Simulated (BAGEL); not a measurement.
# AlSiH3ClF (SMILES [F][Al]([SiH3])[Cl]) at HF/6-31G(d) (density fitting with qzvpp-jkfit, spherical functions)

What is the vertical ionisation energy of AlSiH3ClF at HF/6-31G* (density fitting with qzvpp-jkfit, spherical functions)? 

The results are computed with BAGEL 1.2.2.

4 further runs of the same task are left out: 3 that didn't finish, 1 set aside as unsound or not needed.

### 1 Starting point

The species is AlSiH3ClF (7 atoms), meant as a singlet with charge 0. SMILES: `[F][Al]([SiH3])[Cl]`. The coordinates come from a PBE0-D4/def2-TZVP relaxation.

Bond lengths: F1–Al2 1.645 Å, Al2–Si3 2.432 Å, Al2–Cl4 2.088 Å, Si3–H5 1.488 Å, Si3–H6 1.488 Å, Si3–H7 1.486 Å. Angles: F1–Al2–Si3 119.9°, F1–Al2–Cl4 116.6°, Si3–Al2–Cl4 123.5°, Al2–Si3–H5 109.7°, Al2–Si3–H6 109.8°, Al2–Si3–H7 110.9°, H5–Si3–H6 108.4°, H5–Si3–H7 109.0°, H6–Si3–H7 109.0°.

### 2 A single-point energy at HF/6-31G(d) (density fitting with qzvpp-jkfit, spherical functions)

input.json reads:

```json
{ "bagel": [

{
  "title": "molecule",
  "basis": "6-31gs.json",
  "df_basis": "qzvpp-jkfit",
  "angstrom": "true",
  "geometry": [
    { "atom": "F", "xyz": [      -0.456800,      -2.434100,       0.809200 ] },
    { "atom": "Al", "xyz": [      -0.779600,      -1.077000,      -0.062600 ] },
    { "atom": "Si", "xyz": [       0.707200,       0.841800,       0.088400 ] },
    { "atom": "Cl", "xyz": [      -2.489200,      -1.118300,      -1.261400 ] },
    { "atom": "H", "xyz": [       2.075200,       0.453200,      -0.349700 ] },
    { "atom": "H", "xyz": [       0.781900,       1.311300,       1.498400 ] },
    { "atom": "H", "xyz": [       0.222600,       1.955200,      -0.768100 ] }
  ]
},

{
  "title": "hf",
  "charge": 0
},

{
  "title": "print",
  "file": "orbitals.molden",
  "orbitals": "true"
}

]}
```

The basis set 6-31G* is read from a file made from the Basis Set Exchange's data (not shown).

The run is started by

```bash
BAGEL_NUM_THREADS=1 BAGEL input.json > input.out
```

Log:

```text
* using 1 threads per process

  ===============================================================
  ===============================================================

  *** Geometry ***

  { "atom" : "F", "xyz" : [     -0.863227,     -4.599782,      1.529166 ] },
  { "atom" : "Al", "xyz" : [     -1.473230,     -2.035235,     -0.118297 ] },
  { "atom" : "Si", "xyz" : [      1.336414,      1.590771,      0.167052 ] },
  { "atom" : "Cl", "xyz" : [     -4.703906,     -2.113281,     -2.383701 ] },
  { "atom" : "H", "xyz" : [      3.921560,      0.856424,     -0.660837 ] },
  { "atom" : "H", "xyz" : [      1.477577,      2.477998,      2.831566 ] },
  { "atom" : "H", "xyz" : [      0.420653,      3.694793,     -1.451499 ] },

  Number of auxiliary basis functions:      515

  Since a DF basis is specified, we compute 2- and 3-index integrals:
    o Being stored without compression. Storage requirement is 0.023 GB

  Number of basis functions:       74
  Number of electrons      :       56

    * METHOD: MOLECULE                             0.24

  *** RHF ***

  === Nuclear Repulsion ===
   240.1914480576

      * DIIS with orbital gradients will be used.

  === RHF iteration (6-31gs.json) ===
      0      -1091.43971651          0.01872469           0.07
      1      -1091.56784157          0.01243981           0.06
      2      -1091.63094702          0.00139001           0.06
      3      -1091.63271760          0.00031227           0.06
      4      -1091.63282721          0.00007331           0.06
      5      -1091.63283345          0.00001592           0.06
      6      -1091.63283375          0.00000505           0.06
      7      -1091.63283379          0.00000116           0.10
      8      -1091.63283379          0.00000036           0.11
      9      -1091.63283379          0.00000013           0.07
     10      -1091.63283379          0.00000003           0.08
     11      -1091.63283379          0.00000001           0.07
    * SCF iteration converged.

    * Permanent dipole moment:
           (   -0.463871,    -0.556634,    -0.068002) a.u.

    * METHOD: HF                                   1.05

    * METHOD: PRINT                                0.01

  ===============================================================
```

Run time: 1.6 s. Hardware: 1 thread of Arm Neoverse V2, shared host; peak memory 0.11 GiB.

### 3 The doublet cation, same level

calc.json reads:

```json
{ "bagel": [

{
  "title": "molecule",
  "basis": "6-31gs.json",
  "df_basis": "qzvpp-jkfit",
  "angstrom": true,
  "geometry": [
    { "atom": "F", "xyz": [      -0.456800,      -2.434100,       0.809200 ] },
    { "atom": "Al", "xyz": [      -0.779600,      -1.077000,      -0.062600 ] },
    { "atom": "Si", "xyz": [       0.707200,       0.841800,       0.088400 ] },
    { "atom": "Cl", "xyz": [      -2.489200,      -1.118300,      -1.261400 ] },
    { "atom": "H", "xyz": [       2.075200,       0.453200,      -0.349700 ] },
    { "atom": "H", "xyz": [       0.781900,       1.311300,       1.498400 ] },
    { "atom": "H", "xyz": [       0.222600,       1.955200,      -0.768100 ] }
  ]
},

{
  "title": "uhf",
  "charge": 1,
  "nopen": 1
},

{
  "title": "print",
  "file": "orbitals.molden",
  "orbitals": true
}

]}
```

The basis set 6-31G* is read from a file made from the Basis Set Exchange's data (not shown).

The run is started by

```bash
BAGEL_NUM_THREADS=1 BAGEL calc.json > calc.out
```

Log:

```text
* using 1 threads per process

  ===============================================================
  ===============================================================

  *** Geometry ***

  { "atom" : "F", "xyz" : [     -0.863227,     -4.599782,      1.529166 ] },
  { "atom" : "Al", "xyz" : [     -1.473230,     -2.035235,     -0.118297 ] },
  { "atom" : "Si", "xyz" : [      1.336414,      1.590771,      0.167052 ] },
  { "atom" : "Cl", "xyz" : [     -4.703906,     -2.113281,     -2.383701 ] },
  { "atom" : "H", "xyz" : [      3.921560,      0.856424,     -0.660837 ] },
  { "atom" : "H", "xyz" : [      1.477577,      2.477998,      2.831566 ] },
  { "atom" : "H", "xyz" : [      0.420653,      3.694793,     -1.451499 ] },

  Number of auxiliary basis functions:      515

  Since a DF basis is specified, we compute 2- and 3-index integrals:
    o Being stored without compression. Storage requirement is 0.023 GB

  Number of basis functions:       74
  Number of electrons      :       56

    * METHOD: MOLECULE                             0.24

  *** Open-shell HF ***

  === Nuclear Repulsion ===
   240.1914480576

      * DIIS with orbital gradients will be used.

  === UHF iteration (6-31gs.json) ===
      0      -1091.02608350          0.03868507           0.13
      1      -1091.17466988          0.02811063           0.13
      2      -1091.22506073          0.01838351           0.13
      3      -1091.25978756          0.00126111           0.15
      4      -1091.26061158          0.00050174           0.13
      5      -1091.26075433          0.00018627           0.14
      6      -1091.26078607          0.00006734           0.13
      7      -1091.26079493          0.00002799           0.13
      8      -1091.26079741          0.00001478           0.13
      9      -1091.26079835          0.00000734           0.13
     10      -1091.26079853          0.00000426           0.13
     11      -1091.26079857          0.00000256           0.13
     12      -1091.26079859          0.00000124           0.14
     13      -1091.26079859          0.00000054           0.13
     14      -1091.26079859          0.00000026           0.13
     15      -1091.26079859          0.00000015           0.13
     16      -1091.26079859          0.00000011           0.13
     17      -1091.26079859          0.00000007           0.13
     18      -1091.26079859          0.00000005           0.13
     19      -1091.26079859          0.00000003           0.13
     20      -1091.26079859          0.00000002           0.13
     21      -1091.26079859          0.00000001           0.14
     22      -1091.26079859          0.00000001           0.14
    * SCF iteration converged.

    * S^2 (UHF) is 0.7589

    * Permanent dipole moment:
           (   -1.714243,    -1.975644,    -0.287331) a.u.

    * METHOD: UHF                                  3.24

    * METHOD: PRINT                                0.01

  ===============================================================
```

It took 3.9 s on 1 thread of Arm Neoverse V2, shared host; peak memory 0.11 GiB.

### 4 What came out

Level: HF/6-31G* (density fitting with qzvpp-jkfit, spherical functions).

```
                                          quantity           value
                   singlet AlSiH3ClF: total energy  -1091.63283 Eh
                  singlet AlSiH3ClF: dipole moment          1.85 D
                    singlet AlSiH3ClF: HOMO energy       -11.12 eV
                    singlet AlSiH3ClF: LUMO energy         1.25 eV
                  singlet AlSiH3ClF: HOMO–LUMO gap        12.37 eV
                      doublet cation: total energy  -1091.26080 Eh
                              doublet cation: ⟨S²⟩           0.759
vertical ionisation energy (to the doublet cation)       10.124 eV
```

Removing an electron at fixed nuclei costs 10.12 eV (233 kcal/mol). −ε(HOMO) before ionisation, 11.12 eV, is 1.00 eV above this ionisation energy.
